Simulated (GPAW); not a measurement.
# HfGe (P-6m2) in GPAW: convergence with k mesh

Aim: find how far k mesh must go before the results for HfGe settle, at PBE. This setting moves, with any that are tied to it; all else stays.

Everything below comes from runs of GPAW 26.7.0. Logs are shortened: lines on timing, memory, paths and dates and some standing lists are left out, and cuts for length are marked. The log counts tension as positive stress, the text compression.

## 1. The crystal as given

It takes space group P-6m2 (No. 187, hexagonal). The conventional cell has a = 3.934 Å, b = 3.934 Å, c = 3.510 Å, α = 90.00°, β = 90.00°, γ = 120.00°. Hf (site symmetry -6m2) is surrounded by 3 Ge at 2.27 Å. Around Ge (site symmetry -6m2) lie 3 Hf at 2.27 Å.

The cell was built by a generator and needn't be a form met in nature.

## 2. With k mesh 2 × 2 × 2

Contents of run.py:

```python
from ase.dft.bandgap import bandgap
from ase.io import read, write
from ase.units import GPa
from gpaw import GPAW, PW, setup_paths

setup_paths.insert(0, '.')

atoms = read('HfGe.xyz')

calc = GPAW(mode=PW(600),
            xc='PBE',
            kpts={'size': (2, 2, 2), 'gamma': True},
            occupations={'name': 'fermi-dirac', 'width': 0.05},
            setups={'Ge': 'jth', 'Hf': 'jth'},
            nbands=-10,
            convergence={'density': 1e-05, 'energy': 1e-05},
            maxiter=100,
            txt='gpaw.txt')
atoms.calc = calc
energy = atoms.get_potential_energy()
forces = atoms.get_forces()
stress = atoms.get_stress()
calc.write('gs.gpw')
write('result.traj', atoms)
print(f'Energy: {energy:.6f} eV')
print('Forces (eV/A):')
print(forces.round(4))
print('Stress (GPa):', (stress / GPa).round(3))
print('Fermi level:', round(calc.get_fermi_level(), 4), 'eV')
print(f'Gap: {bandgap(calc)[0]:.4f} eV, direct: {bandgap(calc, direct=True)[0]:.4f} eV')
```

Contents of HfGe.xyz:

```xyz
2
Lattice="3.9335093854 0.0000000000 0.0000000000 -1.9667546927 3.4065190538 0.0000000000 0.0000000000 0.0000000000 3.5096193900" Properties=species:S:1:pos:R:3 pbc="T T T"
Hf     0.0000000000      0.0000000000      1.7548096950
Ge    -0.0000000002      2.2710127026      1.7548096950
```

Potentials or basis: JTH PAW 2.0, PBE, pw.

Run with:

```bash
$ OMP_NUM_THREADS=1 python run.py
```

Wall time 5.8 s (1 thread of Arm Neoverse V1, shared host); peak memory 0.15 GiB.

Results:

```
Free energy            : -6.6007 eV
Pressure               : 40.2 GPa
Band gap on the k mesh : none (metal or under the smearing width)
```

## 3. With k mesh 3 × 3 × 3

Changes to run.py since step 2:

```diff
@@ -11,3 +11,3 @@
             xc='PBE',
-            kpts={'size': (2, 2, 2), 'gamma': True},
+            kpts={'size': (3, 3, 3), 'gamma': True},
             occupations={'name': 'fermi-dirac', 'width': 0.05},
```

HfGe.xyz is that of step 2.

Potentials or basis: JTH PAW 2.0, PBE, pw.

Run with:

```bash
$ OMP_NUM_THREADS=1 python run.py
```

Wall time 6.5 s (1 thread of Arm Neoverse V1, shared host); peak memory 0.15 GiB.

Results:

```yaml
Free_energy: -7.4804 eV
Pressure: 37.5 GPa
Band_gap_on_the_k_mesh: 0.55 eV, direct
```

## 4. With k mesh 4 × 4 × 4

Changes to run.py since step 3:

```diff
@@ -11,3 +11,3 @@
             xc='PBE',
-            kpts={'size': (3, 3, 3), 'gamma': True},
+            kpts={'size': (4, 4, 4), 'gamma': True},
             occupations={'name': 'fermi-dirac', 'width': 0.05},
```

HfGe.xyz is that of step 3.

Run with:

```bash
$ OMP_NUM_THREADS=1 python run.py
```

It took 10 s on 1 thread of Arm Neoverse V1, shared host; peak memory 0.16 GiB.

Results (log left out):

- Free energy: -7.1656 eV
- Pressure: 37.7 GPa
- Band gap on the k mesh: none (metal or under the smearing width)

## 5. With k mesh 5 × 5 × 5

Changes to run.py since step 4:

```diff
@@ -11,3 +11,3 @@
             xc='PBE',
-            kpts={'size': (4, 4, 4), 'gamma': True},
+            kpts={'size': (5, 5, 5), 'gamma': True},
             occupations={'name': 'fermi-dirac', 'width': 0.05},
```

HfGe.xyz is that of step 4.

Run with:

```bash
$ OMP_NUM_THREADS=1 python run.py
```

Run time: 13 s. Hardware: 1 thread of Arm Neoverse V1, shared host; peak memory 0.16 GiB.

Results (log left out):

| Property | Result |
| --- | --- |
| Free energy | -7.1660 eV |
| Pressure | 38.4 GPa |
| Band gap on the k mesh | 0.07 eV, indirect (least direct gap 0.38 eV) |

## 6. With k mesh 6 × 6 × 6

Changes to run.py since step 5:

```diff
@@ -11,3 +11,3 @@
             xc='PBE',
-            kpts={'size': (5, 5, 5), 'gamma': True},
+            kpts={'size': (6, 6, 6), 'gamma': True},
             occupations={'name': 'fermi-dirac', 'width': 0.05},
```

HfGe.xyz is that of step 5.

Potentials or basis: JTH PAW 2.0, PBE, pw.

Run with:

```bash
$ OMP_NUM_THREADS=1 python run.py
```

Run time: 20 s. Hardware: 1 thread of Arm Neoverse V1, shared host; peak memory 0.17 GiB.

Results (log left out):

```
Free energy            : -7.1683 eV
Pressure               : 37.6 GPa
Band gap on the k mesh : none (metal or under the smearing width)
```

## 7. With k mesh 7 × 7 × 7

Changes to run.py since step 6:

```diff
@@ -11,3 +11,3 @@
             xc='PBE',
-            kpts={'size': (6, 6, 6), 'gamma': True},
+            kpts={'size': (7, 7, 7), 'gamma': True},
             occupations={'name': 'fermi-dirac', 'width': 0.05},
```

HfGe.xyz is that of step 6.

Run with:

```bash
$ OMP_NUM_THREADS=1 python run.py
```

Wall time 24 s (1 thread of Arm Neoverse V1, shared host); peak memory 0.17 GiB.

The run converged. Its results:

- Free energy: -7.1554 eV
- Pressure: 38.2 GPa
- Band gap on the k mesh: none (metal or under the smearing width)

## 8. With k mesh 9 × 9 × 8

Changes to run.py since step 7:

```diff
@@ -11,3 +11,3 @@
             xc='PBE',
-            kpts={'size': (7, 7, 7), 'gamma': True},
+            kpts={'size': (9, 9, 8), 'gamma': True},
             occupations={'name': 'fermi-dirac', 'width': 0.05},
```

HfGe.xyz is that of step 7.

Run with:

```bash
$ OMP_NUM_THREADS=1 python run.py
```

It took 38 s on 1 thread of Arm Neoverse V1, shared host; peak memory 0.19 GiB.

Results (log left out):

* Free energy: -7.1610 eV
* Pressure: 38.0 GPa
* Band gap on the k mesh: none (metal or under the smearing width)

## 9. With k mesh 10 × 10 × 10

Changes to run.py since step 8:

```diff
@@ -11,3 +11,3 @@
             xc='PBE',
-            kpts={'size': (9, 9, 8), 'gamma': True},
+            kpts={'size': (10, 10, 10), 'gamma': True},
             occupations={'name': 'fermi-dirac', 'width': 0.05},
```

HfGe.xyz is that of step 8.

Potentials or basis: JTH PAW 2.0, PBE, pw.

Run with:

```bash
$ OMP_NUM_THREADS=1 python run.py
```

gpaw.txt:

```text
__  _  _
 | _ |_)|_||  |
 |__||  | ||/\| - 26.7.0

Input parameters:
  mode=PW(ecut=600.0),
  convergence={'density': 1e-05, 'energy': 1e-05},
  kpts=MonkhorstPack(size=(10, 10, 10), gamma=True),
  maxiter=100,
  nbands=-10,
  occupations=Occupations(name='fermi-dirac', width=0.05),
  setups={'Ge': 'jth', 'Hf': 'jth'},
  xc=XC(name='PBE')

Diagonalizing LCAO Hamiltonian
Converting LCAO to pw mode

         Ge
       Hf

Atoms  # Å, Bohr magnetons
|   | symbol |         x |        y |        z |    initial magnetic moments |
|---|--------|-----------|----------|----------|-----------------------------|
| 0 |     Hf |  0.000000 | 0.000000 | 1.754810 | ( 0.0000,  0.0000,  0.0000) |
| 1 |     Ge | -0.000000 | 2.271013 | 1.754810 | ( 0.0000,  0.0000,  0.0000) |

Unit cell  # Å
| periodic |         x |        y |        z |  lengths |     angles |
|----------|-----------|----------|----------|----------|------------|
|      yes |  3.933509 | 0.000000 | 0.000000 | 3.933509 |  90.000000 |
|      yes | -1.966755 | 3.406519 | 0.000000 | 3.933509 |  90.000000 |
|      yes |  0.000000 | 0.000000 | 3.509619 | 3.509619 | 120.000000 |

Number of symmetries: 12
Symmetry operations  # r_c * U_cc + t_c -> r_c
|    | kind |            matrix            |
|----|------|------------------------------|
|  0 |  σ   |  1, 1, 0,  0,-1, 0,  0, 0, 1 |
|  1 |  C2  |  1, 1, 0,  0,-1, 0,  0, 0,-1 |
|  2 |  E   |  1, 0, 0,  0, 1, 0,  0, 0, 1 |
|  3 |  σ   |  1, 0, 0,  0, 1, 0,  0, 0,-1 |
|  4 |  C3  |  0, 1, 0, -1,-1, 0,  0, 0, 1 |
|  5 |  S3  |  0, 1, 0, -1,-1, 0,  0, 0,-1 |
|  6 |  σ   |  0,-1, 0, -1, 0, 0,  0, 0, 1 |
|  7 |  C2  |  0,-1, 0, -1, 0, 0,  0, 0,-1 |
|  8 |  σ   | -1, 0, 0,  1, 1, 0,  0, 0, 1 |
|  9 |  C2  | -1, 0, 0,  1, 1, 0,  0, 0,-1 |
| 10 |  C3  | -1,-1, 0,  1, 0, 0,  0, 0, 1 |
| 11 |  S3  | -1,-1, 0,  1, 0, 0,  0, 0,-1 |

BZ-sampling:
  Number of BZ points: 1000
  Number of IBZ points: 84

  Monkhorst-Pack size: [10, 10, 10]
  Monkhorst-Pack shift: [0.05, 0.05, 0.05]

K-points  # in reciprocal-cell coordinates
|     |                                coordinates |     weight |
|-----|--------------------------------------------|------------|
|   0 | (  0.00000000,   0.00000000,   0.00000000) | 0.00100000 |
|   1 | (  0.00000000,   0.00000000,   0.10000000) | 0.00200000 |
|   2 | (  0.00000000,   0.00000000,   0.20000000) | 0.00200000 |
|   3 | (  0.00000000,   0.00000000,   0.30000000) | 0.00200000 |
|   4 | (  0.00000000,   0.00000000,   0.40000000) | 0.00200000 |
|   5 | (  0.00000000,   0.00000000,   0.50000000) | 0.00100000 |
|   6 | (  0.10000000,   0.00000000,   0.00000000) | 0.00600000 |
|   7 | (  0.10000000,   0.00000000,   0.10000000) | 0.01200000 |
|   8 | (  0.10000000,   0.00000000,   0.20000000) | 0.01200000 |
|   9 | (  0.10000000,   0.00000000,   0.30000000) | 0.01200000 |
| ... |                                            |            |
|  83 | (  0.50000000,   0.50000000,   0.50000000) | 0.00300000 |

Plane wave coefficients: 1596
Cutoff: 600.0 eV

Spin-components: 1 (collinear spins)
Bands:           23
Projectors:      12
Spin-degeneracy: 2
Datatype:        complex128

Parallelization:
  kpt:    1
  domain: 1
  band:   1

Density:
  Valence electrons: 26.0
  Components: 1
  Grid points: [24 24 20]
  Charge: 0.0  # |e|

Potential:
  Grid points: [24 24 20]

species:
  Hf:
    name:    Hafnium
    Z:       72.0
    valence: 12
    core:    60
    charge:  0.0  # [|e|]
    compensation charges:
      type: sinc
      rc: 1.28  # [Å]
      lmax: 2
    cutoffs:
      filter: 1.28  # [Å]
      core: 4.10  # [Å]
    projectors
    | kind |    occ | energy [eV] | rcut [Å] |
    |------|--------|-------------|----------|
    |   5s |  2.000 |     -67.016 |    1.168 |
    |   6s |  2.000 |      -5.108 |    1.168 |
    |   5p |  6.000 |     -35.574 |    1.276 |
    |   6p |  0.000 |      -1.396 |    1.276 |
    |   5d |  2.000 |      -2.689 |    1.168 |
    |    d |        |       4.082 |    1.168 |

    Using partial waves for Hf as LCAO basis

  Ge:
    name:    Germanium
    Z:       32.0
    valence: 14
    core:    18
    charge:  0.0  # [|e|]
    compensation charges:
      type: sinc
      rc: 1.06  # [Å]
      lmax: 2
    cutoffs:
      filter: 1.22  # [Å]
      core: 2.00  # [Å]
    projectors
    | kind |    occ | energy [eV] | rcut [Å] |
    |------|--------|-------------|----------|
    |   4s |  2.000 |     -11.731 |    1.114 |
    |    s |        |      40.817 |    1.114 |
    |   4p |  2.000 |      -3.895 |    1.220 |
    |    p |        |      47.620 |    1.220 |
    |   3d | 10.000 |     -29.311 |    1.012 |
    |    d |        |      40.817 |    1.012 |

    Using partial waves for Ge as LCAO basis

Reference energy: -467411.345849  # eV

eigensolver:
  PPCG
  Converge bands: occupied
  niter=2

density mixing:
  MSR1-Mixer
  Pratt-step length: 0.05
  Maximum mixing coefficient: 0.75
  Old densities: 10
  SVD Regularization: 0.005
  Good broyden scale: 1.0
  Trust region scale: 1.0
  Backstep threshold: 4.0
  History deletion threshold: 6.0
  Fourier metric: weight=20.0, sigma=0.015

occupation numbers:
  Fermi-Dirac:
    width: 0.0500  # eV

poisson solver:
  ecut: 4800.0  # eV

xc functional:
  name: PBE with 2 nearest neighbor stencil

convergence criteria:
- Maximum integral of absolute [dens]ity change: 1e-05 electrons / valence electron
- Maximum [total energy] change in last 3 cyles: 1e-05 eV / valence electron
- Maximum integral of absolute [eigenst]ate change: 4e-08 eV^2 / valence electron
maximum number of iterations: 100

SCF iterations
|iter     | |      energy | eigst |  dens |
|---------|-|-------------|-------|-------|
|iter:   1| |   -7.901518 | -0.18 |       |
|iter:   2| |   -7.745055 | -2.03 | -1.13 |
|iter:   3| |   -7.155691 | -1.27 | -1.18 |
|iter:   4| |   -7.153856 | -2.92 | -1.98 |
|iter:   5| |   -7.153649 | -3.88 | -2.33 |
|iter:   6| |   -7.153693c| -5.22 | -3.29 |
|iter:   7| |   -7.153680c| -6.33 | -3.80 |
|iter:   8| |   -7.153682c| -7.62c| -4.49 |
|iter:   9| |   -7.153682c| -7.92c| -5.03c|

Converged in 9 steps
Energy contributions relative to reference atoms: (reference = -467411.345849)

Energy contributions:
  Kinetic:          56.424674
  Coulomb:         -46.882121
  Zero:              0.097051
  External:          0.000000
  Xc:              -16.786291
  Entropy:          -0.013989
  Spinorbit:         0.000000
  ----------------------------
  Free energy:      -7.160676
  Extrapolated:     -7.153682

dipole moment: (-15.526624, -24.020304, 0.018899)  # |e|*Ang

Fermi level: 4.251
Eigenvalues  # (at kpt = [0.000, 0.000, 0.000])
| band index |      eig [eV] | occ [0-2] |
|------------|---------------|-----------|
|          0 |       -57.564 |     2.000 |
|        ... |               |           |
|          5 |       -19.568 |     2.000 |
|          6 |       -19.568 |     2.000 |
|          7 |       -19.474 |     2.000 |
|          8 |       -19.474 |     2.000 |
|          9 |        -5.889 |     2.000 |
|         10 |         1.687 |     2.000 |
[... 8 lines left out ...]
|         19 |        13.930 |     0.000 |
|         20 |        16.743 |     0.000 |
|        ... |               |           |
|         22 |        19.474 |     0.000 |

No gap
No difference between direct/indirect transitions

Forces  # eV/Ang
|       x |       y |       z |
|---------|---------|---------|
| 0.00000 | 0.00000 | 0.00000 |  # Hf   0
| 0.00000 | 0.00000 | 0.00000 |  # Ge   1

Stress tensor  # eV/Ang^3
|         x |         y |        z |
|-----------|-----------|----------|
| -0.380368 |  0.000000 | 0.000000 |
|  0.000000 | -0.380368 | 0.000000 |
|  0.000000 |  0.000000 | 0.049631 |

# Writing to gs.gpw (mode='')
```

Run time: 52 s. Hardware: 1 thread of Arm Neoverse V1, shared host; peak memory 0.21 GiB.

Results:

```yaml
Free_energy: -7.1607 eV
Pressure: 38.0 GPa
Band_gap_on_the_k_mesh: none (metal or under the smearing width)
```

## 10. The series at a glance

| k mesh | energy less the tightest run, at zero smearing (meV/atom) | pressure (GPa) | gap on the mesh (eV) | SCF cycles | CPU time (s) | peak memory (GiB) |
| --- | --- | --- | --- | --- | --- | --- |
| 2 × 2 × 2 | 283.81 | 40.18 | 0.000 | 9 | 5.8 | 0.15 |
| 3 × 3 × 3 | -163.26 | 37.54 | 0.549 | 9 | 6.5 | 0.15 |
| 4 × 4 × 4 | -1.43 | 37.73 | 0.000 | 10 | 10 | 0.16 |
| 5 × 5 × 5 | -2.31 | 38.44 | 0.068 | 10 | 13 | 0.16 |
| 6 × 6 × 6 | -2.97 | 37.61 | 0.000 | 10 | 20 | 0.17 |
| 7 × 7 × 7 | 3.44 | 38.18 | 0.000 | 10 | 24 | 0.17 |
| 9 × 9 × 8 | 0.22 | 38.01 | 0.000 | 9 | 38 | 0.19 |
| 10 × 10 × 10 | 0.00 | 37.98 | 0.000 | 9 | 52 | 0.21 |

Against the tightest run, the energy stays within 1 meV/atom from 9 × 9 × 8 on; the pressure stays within 0.1 GPa from 9 × 9 × 8 on; the gap on the mesh stays within 0.01 eV from 6 × 6 × 6 on. Meshes of other sizes hit other points, so gaps and Fermi surfaces needn't settle smoothly. The tightest run that finished is the yardstick and may itself not be fully converged.

Caveats: the program truncates these outside data sets; the pressure on the cell as given is tens of GPa.
